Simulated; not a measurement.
# CsSe3: one candidate structure, part 3 of 3

Aim: relax CsSe3 from this start, A15 type (Pm-3n, No. 223), and see where it ends.

DFT PBE, scalar-relativistic, plane waves, PAW.

**4. Second relaxation**

Contents of input.yaml:

```yaml
crystal:
  lattice:
    - [6.1617551056, 0.0, 0.0]
    - [0.0, 6.1617551056, 0.0]
    - [0.0, 0.0, 6.1617551056]
  atoms:
    - { symbol: Cs, position: [0.0, 0.0, 0.0] }
    - { symbol: Cs, position: [0.5, 0.5, 0.5] }
    - { symbol: Se, position: [0.0, 0.5, 0.25] }
    - { symbol: Se, position: [0.0, 0.5, 0.75] }
    - { symbol: Se, position: [0.25, 0.0, 0.5] }
    - { symbol: Se, position: [0.75, 0.0, 0.5] }
    - { symbol: Se, position: [0.5, 0.75, 0.0] }
    - { symbol: Se, position: [0.5, 0.25, 0.0] }
basis:
  ecutwfc: 420
kpoints:
  mp_grid: { grid: [6, 6, 6] }
hamiltonian:
  xc: pbe
scf:
  occupations: { method: gaussian, width: 0.1 }
output:
  forces: true
  stress: true
  eigenvalues: true
relax:
  adjacent_minimum: "off"
  f_tol: 0.01
  max_steps: 80
  cell: { stress_tol: 0.05 }
```

The run is started by

```bash
> dft run input.yaml --threads 1 --pin off --max-ram 2560MiB --backend cpu --events-out ev --progress --plain --runs-dir out
```

Standard output (excerpt; [...] marks lines left out):

```text
Warning: RAYON_NUM_THREADS=1 ignored (pool sized by the plan → 1); use --threads N
[...]
Pseudopotentials: kind: paw
Pseudopotential: Cs, paw, valence charge 9, recommended cutoff 420 eV (normal), Cs.paw
Pseudopotential: Se, paw, valence charge 16, recommended cutoff 420 eV (normal), Se.paw
Functional definition: PBE
[...]
Crystal: 8 atoms, lattice volume = 233.945 Å³
[...]
  cell:  # Å, volume = 233.9447 Å³
    - [6.1617551056, 0.0, 0.0]
    - [0.0, 6.1617551056, 0.0]
    - [0.0, 0.0, 6.1617551056]
  atoms:
    - { symbol: Cs, position: [0.0, 0.0, 0.0] }
    - { symbol: Cs, position: [0.5, 0.5, 0.5] }
    - { symbol: Se, position: [0.0, 0.5, 0.25] }
    - { symbol: Se, position: [0.0, 0.5, 0.75] }
    - { symbol: Se, position: [0.25, 0.0, 0.5] }
    - { symbol: Se, position: [0.75, 0.0, 0.5] }
    - { symbol: Se, position: [0.5, 0.75, 0.0] }
    - { symbol: Se, position: [0.5, 0.25, 0.0] }
```

Run time: 46 s. Hardware: 1 thread of Intel Xeon Platinum 8375C at 2.90GHz (Ice Lake), shared host; peak memory 0.66 GiB.

The steps of the relaxation:

| step | energy from step 1 (eV/cell) | largest force component (eV/Å) | pressure (GPa) | volume (Å³) |
| --- | --- | --- | --- | --- |
| 1 | 0.0000 | 0.0000 | -0.01 | 233.94 |
| 2 | 0.0000 | 0.0000 | -0.01 | 233.94 |

Step 1 is the start. Step 2 repeats the geometry before it on a plane-wave basis chosen anew for that cell, so its energy need not be comparable with the rows above.

|  | before | after | change |
| --- | --- | --- | --- |
| a (Å) | 6.162 | 6.162 | 0.0 % |
| b (Å) | 6.162 | 6.162 | 0.0 % |
| c (Å) | 6.162 | 6.162 | 0.0 % |
| volume (Å³/atom) | 29.24 | 29.24 | 0.0 % |
| shortest distance (Å) | 3.081 | 3.081 | 0.0 % |
| space group (0.01 Å) | Pm-3n | Pm-3n | same |

The run keeps the 48 symmetry operations of the start, so it could not have lowered the symmetry.

**5. Results**

This closing draws on all 3 parts. Changes of volume or cell count from the first structure of part 1.

Formation energies count from the elements, computed with the same settings in runs not shown here.

| quantity | value |
| --- | --- |
| cell | a = 6.162 Å, b = 6.162 Å, c = 6.162 Å, α = 90.00°, β = 90.00°, γ = 90.00° |
| space group | Pm-3n (No. 223) |
| volume | 29.24 Å³/atom |
| gap on the mesh | none (metal) |
| formation energy from the elements | +0.296 eV/atom |

**Reading.** The space group stayed Pm-3n, and from the first guess the volume went from 32.08 to 29.24 Å³/atom. The formation energy of +0.30 eV/atom is positive, so the elements lie lower than this structure; another structure of the compound can lie lower. The final runs have no spin polarisation, so no magnetic state was tried and one may lie lower.
